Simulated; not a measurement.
# Cr2Ge6Mo: a closer look at a trial structure, part 2 of 3

The task, for Cr2Ge6Mo: compute bands, density of states and charges, tighten the relaxation and compute its phonons.

DFT PBE, scalar-relativistic, plane waves, PAW.

### 3 Relaxing to 0.001 eV/Å, on the response runs' mesh and smearing

Input file input.yaml:

```yaml
crystal:
  lattice:
    - [-1.6372949, 4.0718956, 4.9012796]
    - [1.6372949, -4.0718956, 4.9012796]
    - [1.6372949, 4.0718956, -4.9012796]
  atoms:
    - { symbol: Cr, position: [0.333423, 0.333423, 0.0] }
    - { symbol: Cr, position: [0.666577, 0.666577, 0.0] }
    - { symbol: Ge, position: [0.342053, 0.0, 0.342053] }
    - { symbol: Ge, position: [0.668065, 0.329441, 0.338624] }
    - { symbol: Ge, position: [0.009183, 0.670559, 0.338624] }
    - { symbol: Ge, position: [0.657947, 0.0, 0.657947] }
    - { symbol: Ge, position: [0.990817, 0.329441, 0.661376] }
    - { symbol: Ge, position: [0.331935, 0.670559, 0.661376] }
    - { symbol: Mo, position: [0.0, 0.0, 0.0] }
basis:
  ecutwfc: 420
kpoints:
  mp_grid: { grid: [12, 12, 12] }
hamiltonian:
  xc: pbe
scf:
  occupations: { method: fermi_dirac, width: 0.15 }
output:
  forces: true
  stress: true
  eigenvalues: true
relax:
  adjacent_minimum: "off"
  f_tol: 0.001
  max_steps: 60
  cell: { stress_tol: 0.01 }
```

Command:

```
> dft run input.yaml --threads 4 --pin off --max-ram 8192MiB --backend cpu --events-out ev --progress --plain --runs-dir out
```

Log:

```text
Warning: RAYON_NUM_THREADS=4 ignored (pool sized by the plan → 4); use --threads N
basis.fft_grid_basis auto: the FFT boxes are laid along the combinations [[1, 0, 0], [0, 1, 1], [0, 0, 1]] of the cell's own vectors, 6.579, 3.275 and 6.579 Å long. The dense box has 45×24×45 points. Along the cell's own vectors, as sized, it would have 45×45×45, 1.88 times as many. Of the 8 symmetry operations that the crystal satisfies within crystal.symmetry.tolerance (time reversal apart; of a slab, those that keep its plane) the dense box along the cell's own vectors carries 8, and the one as laid loses 4 of those. basis.fft_grid_basis: typed keeps the cell's own vectors: state it where this run's energies or levels are differenced outside the engine with another run's, or held beside a run that keeps those vectors.
band count auto-derived: 77 (N_el = 126.0; filled up to band 63; 76 by the electrons, moments and atoms)
Engine: dft, aarch64-unknown-linux-gnu
Pseudopotentials: kind: paw
Pseudopotential: Cr, paw, valence charge 14, recommended cutoff 420 eV (normal), Cr.paw
Pseudopotential: Ge, paw, valence charge 14, recommended cutoff 420 eV (normal), Ge.paw
Pseudopotential: Mo, paw, valence charge 14, recommended cutoff 420 eV (normal), Mo.paw
Functional definition: PBE
  parameter kappa = 0.804
  parameter beta = 0.06672455060314922
  exchange = pbe_x(kappa = kappa, mu = beta*pi^2/3)
  correlation = pbe_c(beta = beta)
Crystal: 9 atoms, lattice volume = 130.705 Å³
Basis set: ecut = 420 eV, 2553 PW (Γ), FFT grids on a1, a2+a3, a3, exchange–correlation on 90×48×90 points (8 copies of the dense FFT grid, shifted against one another)
Bands: 77, of which v1, the nominal top of the filled ones, is band 63 counted from 1 (62 counted from 0)
Symmetry: 8 space group operations
Space group: Immm (ITA 71), of the structure as read, at distance tolerance 5.1e-5 Å
k-points: 280 of 1728
Non-local potential: Cr, projectors of the file, l = 0: 3, l = 1: 2, l = 2: 3, l = 3: 1
Non-local potential: Ge, projectors of the file, l = 0: 2, l = 1: 2, l = 2: 3, l = 3: 1
Non-local potential: Mo, projectors of the file, l = 0: 3, l = 1: 2, l = 2: 2, l = 3: 1
PAW form: soft (Blöchl's): semilocal exchange-correlation on the pseudo side does not see the compensation charge
PAW one-centre angular grid: Cr, 590 points (default); XC on 64 Gauss nodes
PAW one-centre angular grid: Ge, 590 points (default); XC on 64 Gauss nodes
PAW one-centre angular grid: Mo, 590 points (default); XC on 64 Gauss nodes
Initial density: superposition of atomic densities (neutral atoms: chi_scale 0, normalization atom), corrected by the library's trained network
Initial wavefunctions: pseudopotential atomic-orbital guess
Functional: x = pbe(κ = 0.804, μ = 0.2195149727645171), c = pbe(β = 0.06672455060314922)
SCF iter   1: F=—  HF=-37481.464557 eV  |F-HF|=—  |Δ(HF+E_count)|=         —  Δρ=3.03e-3  dr2=1.23e-2  ethr=1.77e-3  ⟨swp⟩=5.8  Hψ=72030  notcnv=0
preconditioner: auto → Kerker (q_TF=auto, 2.712 Å⁻¹)  [metal: Δε(μ)=0.013 eV  Ē_g=18.885 eV  σ=0.150 eV  W_gap=0.02  n_scr=46 (ndim 8)  ℏωp=32.8 eV  f_vac=0.000  D(μ)=3.05/eV (n_scr^D=16)]
SCF iter   2: F=—  HF=-37481.466484 eV  |F-HF|=—  |Δ(HF+E_count)|=   1.93e-3  Δρ=1.83e-3  dr2=5.95e-3  ethr=9.78e-6  ⟨swp⟩=2.0  Hψ=28408  notcnv=0
SCF iter   3: F=—  HF=-37481.466321 eV  |F-HF|=—  |Δ(HF+E_count)|=   1.63e-4  Δρ=3.10e-4  dr2=1.48e-4  ethr=4.72e-6  ⟨swp⟩=2.0  Hψ=26061  notcnv=0
SCF iter   4: F=—  HF=-37481.466297 eV  |F-HF|=—  |Δ(HF+E_count)|=   2.43e-5  Δρ=1.07e-4  dr2=2.28e-5  ethr=1.17e-7  ⟨swp⟩=3.0  Hψ=39651  notcnv=0
SCF iter   5: F=—  HF=-37481.466217 eV  |F-HF|=—  |Δ(HF+E_count)|=   7.98e-5  Δρ=4.24e-5  dr2=2.53e-6  ethr=1.81e-8  ⟨swp⟩=2.0  Hψ=35508  notcnv=0
SCF iter   6: F=—  HF=-37481.466215 eV  |F-HF|=—  |Δ(HF+E_count)|=   1.80e-6  Δρ=1.50e-5  dr2=3.34e-7  ethr=2.01e-9  ⟨swp⟩=2.0  Hψ=35303  notcnv=0
SCF iter   7: F=-37481.466215 eV  HF=-37481.466215 eV  |F-HF|=1.89e-8  |Δ(HF+E_count)|=   2.84e-8  Δρ=4.68e-6  dr2=3.50e-8  ethr=7.94e-11  ⟨swp⟩=4.3  Hψ=65353  notcnv=0
SCF 1 converged in 7 iterations: F = -37481.466215 eV  dr2 = 3.50e-8
relax step   1: F+E_penalty+E_count = -37481.46621511 eV  Δ(F+E_penalty+E_count) = +0.000e0 eV  max|allowed force component| = 3.811e-2 eV/Å  Δτ_max = 0.0000 Å  P = +0.378 GPa  Ω = 130.705 Å³  (7 SCF iters, dr2 threshold 1.00e-7 eV, accepted)
Crystal: 9 atoms, lattice volume = 131.046 Å³
Basis set: ecut = 420 eV, 2561 PW (Γ), FFT grids on a1, a2+a3, a3, exchange–correlation on 90×48×90 points (8 copies of the dense FFT grid, shifted against one another)
Initial density: handed on by an earlier stage of this run
Initial wavefunctions: those handed on with the density
iter 1 solved again at ethr=2.98e-7 eV; its pass at ethr=3.10e-3 eV (dr2=3.76e-4 eV) is discarded
SCF iter   1: F=—  HF=-37481.467168 eV  |F-HF|=—  |Δ(HF+E_count)|=         —  Δρ=5.53e-4  dr2=4.42e-4  ethr=2.98e-7  ⟨swp⟩=2.0  Hψ=88545  notcnv=0
preconditioner: auto → Kerker (q_TF=auto, 2.710 Å⁻¹)  [metal: Δε(μ)=0.014 eV  Ē_g=18.864 eV  σ=0.150 eV  W_gap=0.02  n_scr=46 (ndim 8)  ℏωp=32.8 eV  f_vac=0.000  D(μ)=3.12/eV (n_scr^D=24)]
SCF iter   2: F=—  HF=-37481.467032 eV  |F-HF|=—  |Δ(HF+E_count)|=   1.37e-4  Δρ=2.86e-4  dr2=1.66e-4  ethr=2.98e-7  ⟨swp⟩=1.0  Hψ=21570  notcnv=0
SCF iter   3: F=—  HF=-37481.466999 eV  |F-HF|=—  |Δ(HF+E_count)|=   3.30e-5  Δρ=6.86e-5  dr2=1.81e-5  ethr=1.32e-7  ⟨swp⟩=1.9  Hψ=23097  notcnv=0
SCF iter   4: F=—  HF=-37481.466994 eV  |F-HF|=—  |Δ(HF+E_count)|=   4.33e-6  Δρ=2.25e-5  dr2=1.04e-6  ethr=1.44e-8  ⟨swp⟩=2.2  Hψ=28346  notcnv=0
iter 5 did not close the SCF: its close was put off for the readings that it lacked (scf_convergence_deferred on its scf_iter line)
SCF iter   5: F=-37481.466994 eV  HF=-37481.466994 eV  |F-HF|=3.19e-7  |Δ(HF+E_count)|=   2.19e-7  Δρ=1.15e-5  dr2=2.08e-7  ethr=8.27e-10  ⟨swp⟩=2.0  Hψ=34837  notcnv=0
SCF iter   6: F=-37481.466994 eV  HF=-37481.466994 eV  |F-HF|=3.70e-9  |Δ(HF+E_count)|=   1.00e-7  Δρ=3.69e-6  dr2=1.40e-8  ethr=1.65e-10  ⟨swp⟩=2.0  Hψ=62168  notcnv=0
SCF 2 converged in 6 iterations: F = -37481.466994 eV  dr2 = 1.40e-8
relax step   2: F+E_penalty+E_count = -37481.46699396 eV  Δ(F+E_penalty+E_count) = -7.788e-4 eV  max|allowed force component| = 2.138e-2 eV/Å  Δτ_max = 0.0019 Å  P = -0.042 GPa  Ω = 131.046 Å³  energy of the carried Pulay correction = -9.903e-5 eV  (6 SCF iters, dr2 threshold 9.00e-7 eV, accepted)
Crystal: 9 atoms, lattice volume = 131.027 Å³
iter 1 solved again at ethr=3.59e-8 eV; its pass at ethr=3.10e-3 eV (dr2=4.52e-5 eV) is discarded
SCF iter   1: F=—  HF=-37481.467203 eV  |F-HF|=—  |Δ(HF+E_count)|=         —  Δρ=1.90e-4  dr2=5.00e-5  ethr=3.59e-8  ⟨swp⟩=2.6  Hψ=86412  notcnv=0
preconditioner: auto → Kerker (q_TF=auto, 2.711 Å⁻¹)  [metal: Δε(μ)=0.012 eV  Ē_g=18.865 eV  σ=0.150 eV  W_gap=0.02  n_scr=46 (ndim 8)  ℏωp=32.8 eV  f_vac=0.000  D(μ)=3.11/eV (n_scr^D=24)]
SCF iter   2: F=—  HF=-37481.467122 eV  |F-HF|=—  |Δ(HF+E_count)|=   8.06e-5  Δρ=1.07e-4  dr2=2.24e-5  ethr=3.59e-8  ⟨swp⟩=1.0  Hψ=21560  notcnv=0
SCF iter   3: F=—  HF=-37481.467117 eV  |F-HF|=—  |Δ(HF+E_count)|=   5.02e-6  Δρ=2.13e-5  dr2=1.99e-6  ethr=1.78e-8  ⟨swp⟩=2.0  Hψ=25167  notcnv=0
SCF iter   4: F=—  HF=-37481.467117 eV  |F-HF|=—  |Δ(HF+E_count)|=   5.15e-7  Δρ=9.41e-6  dr2=1.26e-7  ethr=1.58e-9  ⟨swp⟩=2.0  Hψ=33856  notcnv=0
iter 5 did not close the SCF: its close was put off for the readings that it lacked (scf_convergence_deferred on its scf_iter line)
SCF iter   5: F=-37481.467117 eV  HF=-37481.467117 eV  |F-HF|=2.70e-8  |Δ(HF+E_count)|=   3.99e-8  Δρ=4.65e-6  dr2=3.11e-8  ethr=1.00e-10  ⟨swp⟩=2.0  Hψ=35034  notcnv=0
SCF iter   6: F=-37481.467117 eV  HF=-37481.467117 eV  |F-HF|=3.57e-10  |Δ(HF+E_count)|=   5.42e-9  Δρ=1.18e-6  dr2=1.42e-9  ethr=2.47e-11  ⟨swp⟩=2.0  Hψ=66609  notcnv=0
SCF 3 converged in 6 iterations: F = -37481.467117 eV  dr2 = 1.42e-9
relax step   3: F+E_penalty+E_count = -37481.46711677 eV  Δ(F+E_penalty+E_count) = -1.228e-4 eV  max|allowed force component| = 4.771e-3 eV/Å  Δτ_max = 0.0012 Å  P = -0.010 GPa  Ω = 131.027 Å³  energy of the carried Pulay correction = -9.351e-5 eV  (6 SCF iters, dr2 threshold 7.90e-8 eV, accepted)
[... 12 lines left out ...]
relax step   4: F+E_penalty+E_count = -37481.46713236 eV  Δ(F+E_penalty+E_count) = -1.559e-5 eV  max|allowed force component| = 1.014e-3 eV/Å  Δτ_max = 0.0002 Å  P = +0.007 GPa  Ω = 131.015 Å³  energy of the carried Pulay correction = -8.992e-5 eV  (6 SCF iters, dr2 threshold 6.80e-9 eV, accepted)
[... 11 lines left out ...]
relax step   5: F+E_penalty+E_count = -37481.46713176 eV  Δ(F+E_penalty+E_count) = +6.017e-7 eV  max|allowed force component| = 5.675e-4 eV/Å  Δτ_max = 0.0001 Å  P = +0.001 GPa  Ω = 131.021 Å³  energy of the carried Pulay correction = -9.155e-5 eV  (6 SCF iters, dr2 threshold 1.06e-9 eV, accepted)
Initial wavefunctions: pseudopotential atomic-orbital guess (no wavefunctions were taken with the density)
iter 1 solved again at ethr=4.86e-8 eV; its pass at ethr=3.10e-3 eV (dr2=6.12e-5 eV) is discarded
SCF iter   1: F=—  HF=-37481.467293 eV  |F-HF|=—  |Δ(HF+E_count)|=         —  Δρ=5.33e-5  dr2=7.91e-8  ethr=4.86e-8  ⟨swp⟩=3.0  Hψ=119732  notcnv=0
SCF iter   2: F=—  HF=-37481.467227 eV  |F-HF|=—  |Δ(HF+E_count)|=   6.54e-5  Δρ=2.71e-5  dr2=2.19e-8  ethr=6.28e-11  ⟨swp⟩=2.0  Hψ=39233  notcnv=0
SCF iter   3: F=—  HF=-37481.467230 eV  |F-HF|=—  |Δ(HF+E_count)|=   2.26e-6  Δρ=1.99e-6  dr2=3.48e-10  ethr=1.74e-11  ⟨swp⟩=1.0  Hψ=21560  notcnv=0
SCF iter   4: F=—  HF=-37481.467230 eV  |F-HF|=—  |Δ(HF+E_count)|=   1.11e-8  Δρ=2.89e-7  dr2=5.24e-11  ethr=1.00e-12  ⟨swp⟩=2.0  Hψ=29960  notcnv=0
SCF iter   5: F=—  HF=-37481.467230 eV  |F-HF|=—  |Δ(HF+E_count)|=  6.55e-11  Δρ=1.20e-7  dr2=1.47e-11  ethr=1.00e-12  ⟨swp⟩=1.0  Hψ=21560  notcnv=0
iter 6 did not close the SCF: its close was put off for the readings that it lacked (scf_convergence_deferred on its scf_iter line)
SCF iter   6: F=-37481.467230 eV  HF=-37481.467230 eV  |F-HF|=1.46e-11  |Δ(HF+E_count)|=  7.28e-12  Δρ=2.05e-8  dr2=7.65e-13  ethr=1.00e-12  ⟨swp⟩=1.0  Hψ=21560  notcnv=0
iter 7 did not close the SCF: its close was put off for the readings that it lacked (scf_convergence_deferred on its scf_iter line)
SCF iter   7: F=-37481.467230 eV  HF=-37481.467230 eV  |F-HF|=7.28e-12  |Δ(HF+E_count)|=    0.00e0  Δρ=5.28e-9  dr2=4.68e-14  ethr=1.00e-12  ⟨swp⟩=1.0  Hψ=21560  notcnv=0
iter 8 did not close the SCF: its close was put off for the readings that it lacked (scf_convergence_deferred on its scf_iter line)
SCF iter   8: F=-37481.467230 eV  HF=-37481.467230 eV  |F-HF|=0.00e0  |Δ(HF+E_count)|=    0.00e0  Δρ=1.29e-9  dr2=4.66e-15  ethr=1.00e-12  ⟨swp⟩=1.0  Hψ=21560  notcnv=0
iter 9 did not close the SCF: its close was put off for the readings that it lacked (scf_convergence_deferred on its scf_iter line)
SCF iter   9: F=-37481.467230 eV  HF=-37481.467230 eV  |F-HF|=7.28e-12  |Δ(HF+E_count)|=  7.28e-12  Δρ=5.32e-10  dr2=8.08e-16  ethr=1.00e-12  ⟨swp⟩=1.0  Hψ=21560  notcnv=0
SCF iter  10: F=-37481.467230 eV  HF=-37481.467230 eV  |F-HF|=7.28e-12  |Δ(HF+E_count)|=  1.46e-11  Δρ=1.57e-10  dr2=2.01e-17  ethr=1.00e-12  ⟨swp⟩=1.0  Hψ=44241  notcnv=0
SCF 6 converged in 10 iterations: F = -37481.467230 eV  dr2 = 2.01e-17
relax step   6: F+E_penalty+E_count = -37481.46722955 eV  Δ(F+E_penalty+E_count) = -9.779e-5 eV  max|allowed force component| = 5.696e-4 eV/Å  Δτ_max = 0.0000 Å  P = +0.001 GPa  Ω = 131.021 Å³  stress off target by 5.70e-3 GPa  SCF on the basis re-selected at this cell (its energy is not comparable with the rows above)  (10 SCF iters)
basis re-selected at this cell: Δ(F+E_penalty+E_count) = -9.779e-5 eV, ΔP = +0.000 GPa vs the last step (what re-selecting the basis moved, of the pressure what is left beyond the Pulay correction that the steps carried, after the strain that the cell walked since its last selection, with what the two solves' SCF thresholds leave and, on support functions, any second-order correction that the steps lacked; it is no measure of the basis error at this ecutwfc). This SCF's stress stands 5.70e-3 GPa from its target on what of the cell is left free (relax.cell.stress_tol is 1.00e-2 GPa) and its largest allowed force component is 5.70e-4 eV/Å (relax.f_tol is 1.00e-3 eV/Å): within both
SCF converged after 10 iterations
Free energy (F): -37481.467230 eV
Harris-Foulkes:  -37481.467230 eV  (|F-HF|=7.28e-12)
Internal energy: -37481.219036 eV  (E = F + TS)
E sigma→0 (E₀):  -37481.343133 eV
Entropy (-TS):   -0.248194 eV (-27.577 meV/atom)
Fermi energy:    15.997905 eV
--- Per-component energies (eV) ---
  E_band       = -784.099208
  E_kinetic    = 1807.341806
  E_local      = -15037.616119  (includes V_loc(G=0)·N_el)
  E_nonlocal   = 2814.423223
  E_hartree    = 6558.074181
  E_xc         = -922.281869
  E_vxc        = -981.517094  (∫ρ·V_xc dr)
  E_paw        = -17712.794157  (= ΣΔE_a)
  E_vpaw       = -2502.882180  (= ΣTr[D̂ρ^β])
  E_aug_tail   = 0.002793  (compensation charges beyond the density's cutoff)
  E_ewald      = -14988.368894
  E_smearing   = -0.248194  (= −TS)
  E_closure    = -0.000000  (closes the sum)
  Σ components = -37481.467230   (vs F -37481.467230, Δ=0.00e0)
--- Forces (eV/Å), atoms counted from 1 ---
  atom   1  Cr     0.00000000     0.00000000    -0.00004030
  atom   2  Cr     0.00000000     0.00000000     0.00004030
  atom   3  Ge     0.00000000    -0.00043437     0.00000000
  atom   4  Ge     0.00000000     0.00056962    -0.00033571
  atom   5  Ge     0.00000000     0.00056962     0.00033571
  atom   6  Ge     0.00000000     0.00043437     0.00000000
  atom   7  Ge     0.00000000    -0.00056962    -0.00033571
  atom   8  Ge     0.00000000    -0.00056962     0.00033571
  atom   9  Mo     0.00000000     0.00000000     0.00000000
  max |Σ_I F_I| component: 2.52e-29 eV/Å
--- Stress (GPa, compression-positive) ---
       -0.001699       0.000000       0.000000
        0.000000       0.005698       0.000000
        0.000000       0.000000      -0.000639
  P = ⅓ Tr σ = 0.0011 GPa (0.011 kbar)
--- Band table (eV; the first three rows and the last of 280) ---
  k-point 0: bands = ["-55.5500", "-55.5486", "-44.8320", "-26.9631", "-26.9460", "-26.9441", "-26.9422", "-26.8743", "-26.8729", "-19.0074", "-18.9658", "-18.8875", "-8.7584", "-8.7554", "-8.7406", "-8.7182", "-8.7174", "-8.7059", "-8.7040", "-8.7005", "-8.6998", "-8.6929", "-8.6847", "-8.6614", "-8.6579", "-8.6529", "-8.6484", "-8.6391", "-8.6317", "-8.6237", "-8.6162", "-8.6148", "-8.6136", "-8.5796", "-8.5789", "-8.5751", "-8.5654", "-8.5618", "-8.5485", "-8.5456", "-8.5445", "-8.5423", "2.3332", "5.1037", "5.6046", "6.4573", "6.7093", "9.7815", "9.8154", "10.4722", "11.3124", "13.8118", "13.9055", "14.1490", "14.1533", "14.3774", "14.5304", "14.5556", "14.6427", "14.6616", "15.8236", "15.9120", "16.1431", "16.3713", "16.6561", "18.4123", "18.7668", "18.7901", "19.0703", "19.5438", "19.5643", "19.6492", "19.8856", "19.9005", "19.9336", "20.0386", "20.8462"]
  k-point 1: bands = ["-55.5498", "-55.5485", "-44.8311", "-26.9628", "-26.9487", "-26.9468", "-26.9419", "-26.8741", "-26.8726", "-19.0059", "-18.9644", "-18.9005", "-8.7554", "-8.7526", "-8.7386", "-8.7202", "-8.7159", "-8.7032", "-8.7027", "-8.7024", "-8.6996", "-8.6938", "-8.6891", "-8.6643", "-8.6561", "-8.6554", "-8.6463", "-8.6335", "-8.6295", "-8.6215", "-8.6188", "-8.6111", "-8.6076", "-8.5813", "-8.5813", "-8.5763", "-8.5645", "-8.5645", "-8.5504", "-8.5493", "-8.5443", "-8.5429", "2.4480", "5.1466", "5.6028", "6.6079", "6.7990", "9.9097", "9.9646", "10.2200", "11.5422", "13.7679", "13.8512", "13.9834", "14.0306", "14.2296", "14.4704", "14.5315", "14.6792", "14.6844", "15.7621", "15.8210", "15.9623", "16.3989", "16.6857", "17.8656", "18.0573", "18.1851", "18.4332", "19.1840", "19.2585", "19.3384", "19.8484", "20.0976", "20.1828", "20.4828", "20.5858"]
  k-point 2: bands = ["-55.5493", "-55.5480", "-44.8288", "-26.9619", "-26.9561", "-26.9541", "-26.9412", "-26.8734", "-26.8718", "-19.0017", "-18.9606", "-18.9358", "-8.7476", "-8.7448", "-8.7334", "-8.7213", "-8.7178", "-8.7085", "-8.7028", "-8.7014", "-8.6970", "-8.6938", "-8.6919", "-8.6727", "-8.6594", "-8.6500", "-8.6399", "-8.6250", "-8.6235", "-8.6231", "-8.6069", "-8.6026", "-8.6014", "-8.5897", "-8.5878", "-8.5780", "-8.5688", "-8.5624", "-8.5552", "-8.5550", "-8.5470", "-8.5453", "2.7892", "5.2832", "5.6599", "6.9871", "7.0478", "9.7653", "10.2860", "10.3954", "11.7782", "13.1647", "13.3645", "13.5764", "14.0611", "14.1381", "14.2923", "14.5681", "14.7018", "14.7192", "15.5473", "15.5525", "15.5715", "16.4581", "16.7525", "17.0640", "17.1479", "17.1772", "17.8259", "18.4344", "18.5269", "19.1582", "19.3808", "20.2854", "20.6203", "20.9390", "21.1140"]
  k-point 279: bands = ["-55.5500", "-55.5486", "-44.8320", "-26.9631", "-26.9460", "-26.9441", "-26.9422", "-26.8752", "-26.8721", "-19.0076", "-18.9659", "-18.8875", "-8.7731", "-8.7305", "-8.7225", "-8.7170", "-8.7133", "-8.7115", "-8.7071", "-8.7050", "-8.7021", "-8.6878", "-8.6818", "-8.6789", "-8.6789", "-8.6543", "-8.6527", "-8.6262", "-8.6257", "-8.6025", "-8.6024", "-8.6001", "-8.5970", "-8.5942", "-8.5915", "-8.5780", "-8.5695", "-8.5644", "-8.5633", "-8.5571", "-8.5457", "-8.5444", "3.8085", "3.9600", "3.9676", "5.5483", "8.9925", "9.2167", "11.0342", "11.4581", "12.6996", "13.2785", "13.2833", "13.7973", "13.9519", "14.5522", "14.8234", "14.8880", "15.0951", "15.1703", "15.5754", "15.6005", "15.6936", "15.7796", "16.1652", "16.7783", "16.8436", "17.2783", "17.3863", "18.0628", "18.9550", "19.1941", "19.4671", "20.4014", "20.6915", "21.6671", "22.0105"]
--- Relaxed structure (5 steps of the walk, 5 accepted, 1 SCFs on fresh bases) ---
  F+E_penalty+E_count = -37481.46722955 eV   max|allowed force component| = 5.696e-4 eV/Å   (the final SCF, on the basis selected at the relaxed cell)
  cell:  # Å, volume = 131.0207 Å³
    - [-1.6375446221003733, 4.0829325859921655, 4.899079601012733]
    - [1.6375446221003733, -4.0829325859921655, 4.899079601012733]
    - [1.6375446221003733, 4.0829325859921655, -4.899079601012733]
  atoms:
    - { symbol: Cr, position: [0.33334519931355017, 0.33334519931355017, 3.082048662698775e-20] }
    - { symbol: Cr, position: [0.6666548006864497, 0.6666548006864497, 2.1374642413168997e-20] }
    - { symbol: Ge, position: [0.3420354761201159, 3.0723330916899297e-22, 0.3420354761201159] }
    - { symbol: Ge, position: [0.6679784932451076, 0.32944005627163303, 0.3385384369734745] }
    - { symbol: Ge, position: [0.009098380701841546, 0.6705599437283669, 0.3385384369734746] }
    - { symbol: Ge, position: [0.6579645238798844, 3.072333091689302e-22, 0.6579645238798844] }
    - { symbol: Ge, position: [0.9909016192981587, 0.3294400562716331, 0.6614615630265256] }
    - { symbol: Ge, position: [0.3320215067548924, 0.6705599437283669, 0.6614615630265255] }
    - { symbol: Mo, position: [1.7864817954760854e-21, 3.072333091696068e-22, 1.4792484863061025e-21] }
```

Run time: 4.9 min. Hardware: 4 threads of Arm Neoverse V2, shared host; peak memory 2.1 GiB.

Step by step:

| step | energy from step 1 (eV/cell) | largest force component (eV/Å) | pressure (GPa) | volume (Å³) |
| --- | --- | --- | --- | --- |
| 1 | 0.0000 | 0.0381 | 0.38 | 130.71 |
| 2 | -0.0008 | 0.0214 | -0.04 | 131.05 |
| 3 | -0.0009 | 0.0048 | -0.01 | 131.03 |
| 4 | -0.0009 | 0.0010 | 0.01 | 131.02 |
| 5 | -0.0009 | 0.0006 | 0.00 | 131.02 |
| 6 | -0.0010 | 0.0006 | 0.00 | 131.02 |

Step 1 is the start. Step 6 repeats the geometry before it on a plane-wave basis chosen anew for that cell, so its energy need not be comparable with the rows above.

Lengths and angles in the start's conventional setting:

|  | before | after | change |
| --- | --- | --- | --- |
| a (Å) | 3.275 | 3.275 | 0.0 % |
| b (Å) | 8.144 | 8.166 | +0.3 % |
| c (Å) | 9.803 | 9.798 | 0.0 % |
| volume (Å³/atom) | 14.52 | 14.56 | +0.2 % |
| shortest distance (Å) | 2.573 | 2.580 | +0.3 % |
| space group (0.01 Å) | Immm | Immm | same |

Forces and stress were held to the start's 8 operations: a distortion of lower symmetry was not tested.

(Continued in part 3 of 3.)
